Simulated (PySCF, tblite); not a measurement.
# C₄H₁₃GeNSi: geometry, infrared bands and NMR shifts

Wanted: the infrared bands and NMR shifts of C₄H₁₃GeNSi (`CC[C@@H]1[CH2][GeH2][N]1[SiH3]`), by calculation.

Programs: tblite 0.8.0 and PySCF 2.14.0, with density-fitted response routines of our own. Each step states its level of theory. These are calculated values for one molecule in the gas phase, unless marked as measured. Atoms count from 0, in the outputs and in this text.

### Step 1. Starting geometry

20 atoms, charge 0, multiplicity 1; geometry from: force field or distance geometry start.

Bonds of the start (Å): C0–C1 1.55, C1–C2 1.52, C2–C3 1.50, C3–Ge4 1.94, Ge4–N5 1.86, N5–Si6 1.78, N5–C2 1.47, C0–H7 1.11, C0–H8 1.13, C0–H9 1.10, C1–H10 1.10, C1–H11 1.11, C2–H12 1.13, C3–H13 1.11, C3–H14 1.12, Ge4–H15 1.51, Ge4–H16 1.52, Si6–H17 1.48, Si6–H18 1.47, Si6–H19 1.48.

### Step 2. Relaxing the molecule with GFN2-xTB

The job: settings as JSON, then the geometry in Å.

```
{"job": {"kind": "relax", "xc": "GFN2-xTB", "basis": "xTB"}, "charge": 0, "multiplicity": 1}
C      2.611900     0.325100    -0.301800
C      1.202400     0.656200    -0.842800
C      0.229700     0.074200     0.166000
C      0.310300    -1.410800     0.361500
Ge    -1.607400    -1.609600     0.173000
N     -1.109800     0.076300    -0.428300
Si    -2.223200     1.304900     0.213600
H      2.503500    -0.141100     0.697400
H      3.175700     1.285200    -0.131900
H      3.144000    -0.354600    -0.983800
H      1.132300     0.194300    -1.843200
H      1.054700     1.751000    -0.963500
H      0.294500     0.671100     1.119700
H      0.886700    -1.988500    -0.389500
H      0.586500    -1.639300     1.417800
H     -2.085300    -2.490200    -0.963100
H     -2.371000    -1.666200     1.490900
H     -1.879400     1.702200     1.597500
H     -2.264600     2.516200    -0.611200
H     -3.596800     0.754400     0.218700
```

Launch:

```console
> OMP_NUM_THREADS=1 python probes_run.py task.json out
```

This one command runs all jobs of the session in turn.

What it wrote:

```text
step      E/eV     max force
  0    -591.63927    3.229
  1    -591.92368    1.260
  2    -592.04568    1.082
  3    -592.12876    0.641
  4    -592.18208    0.445
  5    -592.21248    0.364
  6    -592.23466    0.376
  7    -592.25128    0.269
  8    -592.26602    0.240
  9    -592.28003    0.289
 10    -592.29476    0.284
 11    -592.30923    0.274
 12    -592.32119    0.247
 13    -592.33013    0.170
 14    -592.33863    0.239
 15    -592.34859    0.298
 16    -592.35954    0.260
 17    -592.37076    0.221
 18    -592.38262    0.264
 19    -592.39659    0.279
 20    -592.41485    0.381
 21    -592.43601    0.364
 22    -592.45333    0.288
 23    -592.46415    0.220
 24    -592.47101    0.207
 25    -592.47714    0.201
 26    -592.48308    0.242
 27    -592.48828    0.196
 28    -592.49255    0.165
 29    -592.49663    0.161
 30    -592.50057    0.147
 31    -592.50417    0.141
 32    -592.50745    0.145
 33    -592.51059    0.150
 34    -592.51336    0.106
 35    -592.51538    0.098
 36    -592.51715    0.085
 37    -592.51855    0.097
 38    -592.51991    0.092
 39    -592.52139    0.117
 40    -592.52299    0.111
 41    -592.52436    0.066
 42    -592.52532    0.072
 43    -592.52604    0.067
 44    -592.52680    0.063
 45    -592.52774    0.069
 46    -592.52882    0.085
 47    -592.52993    0.090
 48    -592.53100    0.087
 49    -592.53213    0.081
 50    -592.53342    0.075
 51    -592.53491    0.099
 52    -592.53651    0.111
 53    -592.53809    0.109
 54    -592.53983    0.102
 55    -592.54224    0.126
 56    -592.54572    0.155
 57    -592.55002    0.162
 58    -592.55318    0.231
 59    -592.55224    0.230
 60    -592.55803    0.140
 61    -592.55991    0.138
 62    -592.56370    0.174
 63    -592.56670    0.133
 64    -592.57127    0.164
 65    -592.57569    0.236
 66    -592.57925    0.155
 67    -592.58364    0.098
 68    -592.58990    0.120
 69    -592.59212    0.096
 70    -592.59423    0.099
 71    -592.59602    0.089
 72    -592.59849    0.110
 73    -592.60032    0.071
 74    -592.60157    0.076
 75    -592.60256    0.072
 76    -592.60374    0.067
 77    -592.60504    0.068
 78    -592.60601    0.073
 79    -592.60670    0.061
 80    -592.60733    0.068
 81    -592.60805    0.068
 82    -592.60878    0.085
 83    -592.60939    0.065
 84    -592.60984    0.051
 85    -592.61029    0.048
 86    -592.61079    0.058
 87    -592.61137    0.053
 88    -592.61195    0.055
 89    -592.61257    0.075
 90    -592.61320    0.058
 91    -592.61392    0.065
 92    -592.61449    0.046
 93    -592.61508    0.053
 94    -592.61574    0.072
 95    -592.61652    0.088
 96    -592.61720    0.067
 97    -592.61773    0.063
 98    -592.61815    0.051
 99    -592.61866    0.078
100    -592.61926    0.079
101    -592.61977    0.043
102    -592.61994    0.036
103    -592.62011    0.036
104    -592.62033    0.054
105    -592.62068    0.066
106    -592.62109    0.053
107    -592.62146    0.052
108    -592.62171    0.041
109    -592.62193    0.034
110    -592.62221    0.045
111    -592.62258    0.057
112    -592.62296    0.048
113    -592.62325    0.032
114    -592.62349    0.030
115    -592.62374    0.040
116    -592.62398    0.044
117    -592.62418    0.032
118    -592.62434    0.025
119    -592.62449    0.029
120    -592.62466    0.037
121    -592.62480    0.029
122    -592.62489    0.025
123    -592.62497    0.020
124    -592.62506    0.025
125    -592.62516    0.027
126    -592.62523    0.021
127    -592.62528    0.025
128    -592.62533    0.024
129    -592.62539    0.020
130    -592.62543    0.012
131    -592.62545    0.009
```

Along the way: (not every step is listed)

```tsv
step	energy from step 0 (eV)	largest force (eV/Å)
0	0.0000	3.2293
1	-0.2844	1.2600
2	-0.4064	1.0817
3	-0.4895	0.6415
4	-0.5428	0.4452
5	-0.5732	0.3635
6	-0.5954	0.3758
7	-0.6120	0.2687
8	-0.6268	0.2402
19	-0.7573	0.2793
30	-0.8613	0.1471
41	-0.8851	0.0659
52	-0.8972	0.1111
63	-0.9274	0.1325
74	-0.9623	0.0764
85	-0.9710	0.0475
96	-0.9779	0.0668
107	-0.9822	0.0520
118	-0.9851	0.0250
126	-0.9860	0.0212
127	-0.9860	0.0245
128	-0.9861	0.0238
129	-0.9861	0.0200
130	-0.9862	0.0122
131	-0.9862	0.0087
```

Distances of close pairs at the start and the end, largest changes first:

```tsv
bond	before (Å)	after (Å)	change (Å)
N5–Si6	1.778	1.719	-0.059
C3–Ge4	1.937	1.982	+0.045
C2–C3	1.500	1.543	+0.043
C0–H8	1.126	1.088	-0.039
C2–H12	1.127	1.098	-0.029
C3–H14	1.115	1.088	-0.028
C0–C1	1.546	1.523	-0.022
C3–H13	1.109	1.088	-0.021
```

The end geometry stands in the next job.

### Step 3. Harmonic vibrations with GFN2-xTB

The job: settings as JSON, then the geometry in Å.

```
{"job": {"kind": "ir", "xc": "GFN2-xTB", "basis": "xTB"}, "charge": 0, "multiplicity": 1}
C      2.517105     0.554013    -0.349211
C      1.021958     0.595761    -0.637037
C      0.204378    -0.111500     0.438762
C      0.372956    -1.645126     0.416586
Ge    -1.565192    -1.783668     0.025930
N     -1.242084     0.014486     0.219277
Si    -2.094607     1.507436     0.218653
H      2.731876     1.046117     0.597123
H      3.069184     1.065205    -1.134515
H      2.876091    -0.471156    -0.289373
H      0.805528     0.128428    -1.601463
H      0.691694     1.635181    -0.687592
H      0.476485     0.314718     1.412868
H      1.047629    -1.988429    -0.364348
H      0.701075    -2.055228     1.368898
H     -2.066996    -2.176626    -1.355282
H     -2.548318    -2.340192     1.040718
H     -1.679637     2.275514     1.400025
H     -1.816183     2.308815    -0.985213
H     -3.508090     1.136929     0.262158
```

What it wrote:

```text
mode    cm-1     km/mol
  1      37.1      0.31
  2      63.2      3.18
  3      98.4      0.13
  4     139.4      0.50
  5     158.9      0.99
  6     201.8      0.68
  7     241.1      1.96
  8     337.6     12.35
  9     355.8      9.75
 10     369.2      3.95
 11     457.9      3.81
 12     485.0     25.77
 13     502.3     21.53
 14     573.0     68.14
 15     589.6    196.79
 16     610.1     91.48
 17     672.5     81.26
 18     728.0     35.87
 19     748.9    233.00
 20     800.7    163.11
 21     811.5    108.36
 22     817.2    338.42
 23     829.0    285.70
 24     881.2     35.53
 25     982.8     63.41
 26    1002.0     80.18
 27    1011.6      6.40
 28    1093.2     12.24
 29    1103.7     45.17
 30    1134.9    103.68
 31    1156.0     35.39
 32    1173.1     37.34
 33    1241.2      1.85
 34    1261.4     24.99
 35    1310.2     12.57
 36    1348.4      6.02
 37    1413.9      1.48
 38    1433.6      2.30
 39    1491.0      0.24
 40    1503.2      2.71
 41    1506.1      2.15
 42    1814.1    312.09
 43    1870.6    612.00
 44    2155.7    407.01
 45    2196.3    265.00
 46    2255.1    314.35
 47    2871.3     75.27
 48    2957.0     42.97
 49    2981.8     32.65
 50    2988.2     39.51
 51    2993.1     18.66
 52    3029.1     49.24
 53    3031.1     45.36
 54    3037.8     29.22
```

Which atoms move in the most intense modes:

```tsv
cm⁻¹	km/mol	atoms
749	233.0	H19 52 %, H17 39 %
817	338.4	H18 40 %, H17 37 %
829	285.7	H16 32 %, H15 31 %, H18 11 %
1814	312.1	H15 67 %, H16 32 %
1871	612.0	H16 67 %, H15 32 %
2156	407.0	H18 90 %
2196	265.0	H17 91 %
2255	314.4	H19 96 %
```

### Step 4. NMR shieldings: PBE0/pcSseg-1

Settings changed since step 3:

```diff
@@ -1,2 +1,2 @@
-{"job": {"kind": "ir", "xc": "GFN2-xTB", "basis": "xTB"}, "charge": 0, "multiplicity": 1}
+{"job": {"kind": "nmr", "xc": "PBE0", "basis": "pcSseg-1"}, "charge": 0, "multiplicity": 1}
 C      2.517105     0.554013    -0.349211
```

Level: GIAO PBE0/pcSseg-1 NMR shielding, non-relativistic, gas phase.

What it wrote:

```text
coarse grid: 71808 points
cycle   1  E = -2580.4821733689  dE = -5.228e-02  |g| = 9.904e-01  |ddm| = 4.059e+00
cycle   2  E = -2580.3667138905  dE =  1.155e-01  |g| = 1.192e+00  |ddm| = 1.475e+00
cycle   3  E = -2580.5789028085  dE = -2.122e-01  |g| = 2.151e-01  |ddm| = 1.104e+00
cycle   4  E = -2580.5884808110  dE = -9.578e-03  |g| = 7.114e-02  |ddm| = 2.474e-01
cycle   5  E = -2580.5893497426  dE = -8.689e-04  |g| = 1.146e-02  |ddm| = 7.214e-02
cycle   6  E = -2580.5893786953  dE = -2.895e-05  |g| = 4.204e-03  |ddm| = 1.576e-02
cycle   7  E = -2580.5893828229  dE = -4.128e-06  |g| = 8.338e-04  |ddm| = 4.163e-03
final grid: 150624 points
cycle   8  E = -2580.5893377941  dE = -7.485e-08  |g| = 9.281e-04  |ddm| = 3.004e-03
cycle   9  E = -2580.5893376497  dE =  1.443e-07  |g| = 1.248e-03  |ddm| = 1.805e-03
cycle  10  E = -2580.5893379881  dE = -3.384e-07  |g| = 1.167e-04  |ddm| = 1.037e-03
cycle  11  E = -2580.5893379911  dE = -2.991e-09  |g| = 3.359e-05  |ddm| = 1.562e-04
cycle  12  E = -2580.5893379913  dE = -2.065e-10  |g| = 5.151e-06  |ddm| = 3.242e-05
converged SCF energy = -2580.5893379913

GIAO shielding tensors (ppm)
atom      isotropic    diamagn.    paramagn.     s11        s22        s33       span
  0 C      175.091     246.905     -71.814    165.567    171.408    188.299     22.732
  1 C      148.930     249.269    -100.339    136.914    144.787    165.090     28.176
  2 C      118.291     245.397    -127.106     97.798    105.989    151.087     53.288
  3 C      160.429     252.915     -92.487    132.986    151.779    196.521     63.534
  4 Ge    1364.152    2756.932   -1392.780   1272.274   1326.056   1494.126    221.852
  5 N      237.272     331.309     -94.037    184.872    224.947    301.997    117.125
  6 Si     408.676     881.540    -472.864    365.236    381.820    478.972    113.736
  7 H       31.028      30.009       1.019     26.419     28.994     37.672     11.253
  8 H       30.579      28.181       2.398     25.882     27.566     38.288     12.406
  9 H       30.827      30.221       0.607     25.894     30.762     35.826      9.932
 10 H       30.362      33.315      -2.953     27.051     30.686     33.349      6.298
 11 H       29.806      33.466      -3.659     24.205     30.921     34.294     10.089
 12 H       28.134      33.924      -5.790     25.256     27.527     31.620      6.364
 13 H       30.009      31.968      -1.959     25.612     29.081     35.335      9.723
 14 H       29.232      31.047      -1.815     25.547     26.809     35.339      9.792
 15 H       25.868      29.098      -3.230     19.472     21.265     36.868     17.396
 16 H       26.009      28.992      -2.982     19.691     21.207     37.130     17.440
 17 H       27.115      30.446      -3.331     23.657     24.914     32.775      9.118
 18 H       26.933      30.378      -3.445     22.819     25.351     32.630      9.811
 19 H       27.445      29.819      -2.373     23.652     25.791     32.892      9.240
```

Run time: 81 s. Hardware: 1 thread of Arm Neoverse N1, shared host; peak memory 1.1 GiB.

Shifts follow as δ = σ(reference) − σ, with reference shieldings (ppm) from runs at the same level and on the same kind of geometry: ¹H TMS 31.72, ¹³C TMS 186.9, ²⁹Si TMS 349.2, ¹⁵N NH3 267.7, ⁷³Ge GeMe4 1331. The references are single molecules in the gas phase, so shifts against H2O, NH3, PH3, H3PO4 or CFCl3 are not on the usual liquid scales and can be off by tens of ppm. Atoms listed in one row are averaged.

```tsv
atoms	environment	σ (ppm)	δ (ppm)
C2	sp3 CH bonded to N	118.3	68.6
C1	sp3 CH2	148.9	38.0
C3	sp3 CH2 bonded to Ge	160.4	26.5
C0	methyl carbon	175.1	11.8
H15	hydrogen on a germanium bonded to C, N, in a 4-membered ring	25.87	5.85
H16	hydrogen on a germanium bonded to C, N, in a 4-membered ring	26.01	5.71
H17, H18, H19	hydrogen on a silicon bonded to N	27.16	4.55
H12	hydrogen on an sp3 CH bonded to N	28.13	3.58
H14	hydrogen on an sp3 CH2 bonded to Ge	29.23	2.49
H11	hydrogen on an sp3 CH2	29.81	1.91
H13	hydrogen on an sp3 CH2 bonded to Ge	30.01	1.71
H10	hydrogen on an sp3 CH2	30.36	1.36
H7, H8, H9	hydrogen on a methyl carbon	30.81	0.91
Ge4	germanium bonded to C, N, 2 H, in a 4-membered ring	1364	-33
N5	nitrogen bonded to C, Ge, Si, in a 4-membered ring	237.3	30.5
Si6	silicon bonded to N, 3 H	408.7	-59.5
```

The run also stored atomic charges by several schemes (e):

```tsv
atoms	Mulliken	IAO	Hirshfeld	ESP fit
C0	-0.26	-0.42	-0.12	-0.31
C1	-0.22	-0.25	-0.07	0.01
C2	0.02	0.02	0.01	0.47
C3	-0.43	-0.51	-0.15	-0.66
Ge4	0.65	0.75	0.39	0.58
N5	-0.95	-0.76	-0.28	-0.62
Si6	0.63	0.73	0.32	0.48
```

Mayer bond orders: C0–C1 1.06, C1–C2 1.00, C2–C3 0.95, C3–Ge4 0.95, Ge4–N5 0.83, N5–Si6 0.97, N5–C2 0.88.

Ring of atoms C2, C3, Ge4, N5: NICS(0) -1.4, NICS(1) 0.0, NICS(1)zz 5.6 ppm (means of both faces).

### Step 5. Outcome

```
                                                              quantity                                                     value
                             strongest single infrared mode (GFN2-xTB)                                     1871 cm⁻¹, 612 km/mol
                                          zero-point energy (GFN2-xTB)                                             95.6 kcal/mol
                                ¹³C shifts against TMS (PBE0/pcSseg-1)                                68.6, 38.0, 26.5, 11.8 ppm
¹H shifts against TMS (PBE0/pcSseg-1, means over atoms taken as alike)  5.85, 5.71, 4.55, 3.58, 2.49, 1.91, 1.71, 1.36, 0.91 ppm
                             ⁷³Ge shifts against GeMe4 (PBE0/pcSseg-1)                                                   -33 ppm
                                ¹⁵N shifts against NH3 (PBE0/pcSseg-1)                                                  30.5 ppm
                               ²⁹Si shifts against TMS (PBE0/pcSseg-1)                                                 -59.5 ppm
```

Relaxing lowered the energy by 0.986 eV in 131 steps; the close pair that moved most is N5–Si6, from 1.778 to 1.719 Å. All 54 modes are real, so the xTB geometry is a minimum. The strongest single mode, at 1871 cm⁻¹, moves mainly H16. Unscaled tight-binding wavenumbers are off by several per cent, some by more. Its intensities can rank the bands wrongly. C2 (sp3 CH bonded to N) lies farthest downfield among carbon, at 68.6 ppm; pulled downfield by the heteroatom. At PBE0/pcSseg-1: Shielding is most anisotropic at Ge4 (span 222 ppm, paramagnetic term -1393 ppm). Spin-orbit coupling is left out, which matters for shieldings and couplings at and beside the heavy atoms.
